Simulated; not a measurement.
# Hf3Br: a trial structure relaxed, part 3 of 3

Aim: relax Hf3Br from this start, Li3N type (P6/mmm, No. 191), and see where it ends.

DFT PBE, scalar-relativistic, plane waves, PAW. The steps go on from the part before.

## (4) Relaxing cell and atoms

input.yaml

```yaml
crystal:
  lattice:
    - [5.0316710529, 0.0, 0.0]
    - [-2.5158355265, 4.3575549553, 0.0]
    - [0.0, 0.0, 4.8793983113]
  atoms:
    - { symbol: Hf, position: [0.0, 0.0, 0.5] }
    - { symbol: Hf, position: [0.3333333333, 0.6666666667, 0.0] }
    - { symbol: Hf, position: [0.6666666667, 0.3333333333, 0.0] }
    - { symbol: Br, position: [0.0, 0.0, 0.0] }
basis:
  ecutwfc: 420
kpoints:
  mp_grid: { grid: [12, 12, 10] }
hamiltonian:
  xc: pbe
scf:
  occupations: { method: gaussian, width: 0.1 }
output:
  forces: true
  stress: true
  eigenvalues: true
relax:
  adjacent_minimum: "off"
  f_tol: 0.01
  max_steps: 80
  cell: { stress_tol: 0.05 }
```

Run with:

```
dft run input.yaml --threads 1 --pin off --max-ram 2560MiB --backend cpu --events-out ev --progress --plain --runs-dir out
```

Standard output, cut to the lines that bear on the results:

```text
Warning: RAYON_NUM_THREADS=1 ignored (pool sized by the plan → 1); use --threads N
[...]
Pseudopotentials: kind: paw
Pseudopotential: Hf, paw, valence charge 26, recommended cutoff 420 eV (normal), Hf.paw
Pseudopotential: Br, paw, valence charge 7, recommended cutoff 420 eV (normal), Br.paw
Functional definition: PBE
[...]
Crystal: 4 atoms, lattice volume = 106.985 Å³
[...]
  cell:  # Å, volume = 106.9164 Å³
    - [5.036026688882541, 2.889251274704299e-11, 0.0]
    - [-2.5180133444662918, 4.3613270466942655, 0.0]
    - [0.0, 0.0, 4.867855268727237]
  atoms:
    - { symbol: Hf, position: [-1.7965554803763443e-35, 9.49555463527774e-37, 0.5] }
    - { symbol: Hf, position: [0.3333333333333332, 0.6666666666666666, 0.0] }
    - { symbol: Hf, position: [0.6666666666666665, 0.3333333333333333, 0.0] }
    - { symbol: Br, position: [1.6556409014965458e-37, 4.517582053186018e-36, 0.0] }
```

It took 2.4 min on 1 thread of Arm Neoverse V2, shared host; peak memory 0.68 GiB.

Step by step:

```csv
step,energy from step 1 (eV/cell),largest force component (eV/Å),pressure (GPa),volume (Å³)
1,0.0000,0.0000,-0.10,106.98
2,-0.0005,0.0000,0.02,106.89
3,-0.0005,0.0000,0.00,106.92
4,-0.0005,0.0000,0.00,106.92
```

Step 1 is the start. Step 4 repeats the geometry before it on a plane-wave basis chosen anew for that cell, so its energy need not be comparable with the rows above.

|  | before | after | change |
| --- | --- | --- | --- |
| a (Å) | 5.032 | 5.036 | +0.1 % |
| b (Å) | 5.032 | 5.036 | +0.1 % |
| c (Å) | 4.879 | 4.868 | -0.2 % |
| volume (Å³/atom) | 26.75 | 26.73 | -0.1 % |
| shortest distance (Å) | 2.440 | 2.434 | -0.2 % |
| space group (0.01 Å) | P6/mmm | P6/mmm | same |

The run keeps the 24 symmetry operations of the start, so it could not have lowered the symmetry.

## (5) Results

This closing draws on all 3 parts. Changes of volume or cell count from the first structure of part 1.

Formation energies count from the elements, computed with the same settings in runs not shown here.

```
                          quantity                                                                       value
                              cell  a = 5.036 Å, b = 5.036 Å, c = 4.868 Å, α = 90.00°, β = 90.00°, γ = 120.00°
                       space group                                                            P6/mmm (No. 191)
                            volume                                                               26.73 Å³/atom
                   gap on the mesh                                                                none (metal)
formation energy from the elements                                                              +1.094 eV/atom
```

**Reading.** The space group stayed P6/mmm, and from the first guess the volume went from 23.12 to 26.73 Å³/atom. The formation energy of +1.09 eV/atom is positive, so the elements lie lower than this structure; another structure of the compound can lie lower. Spin-orbit coupling is left out for Hf. Spin polarisation is off in the runs that give these values; a magnetic solution could lie lower.
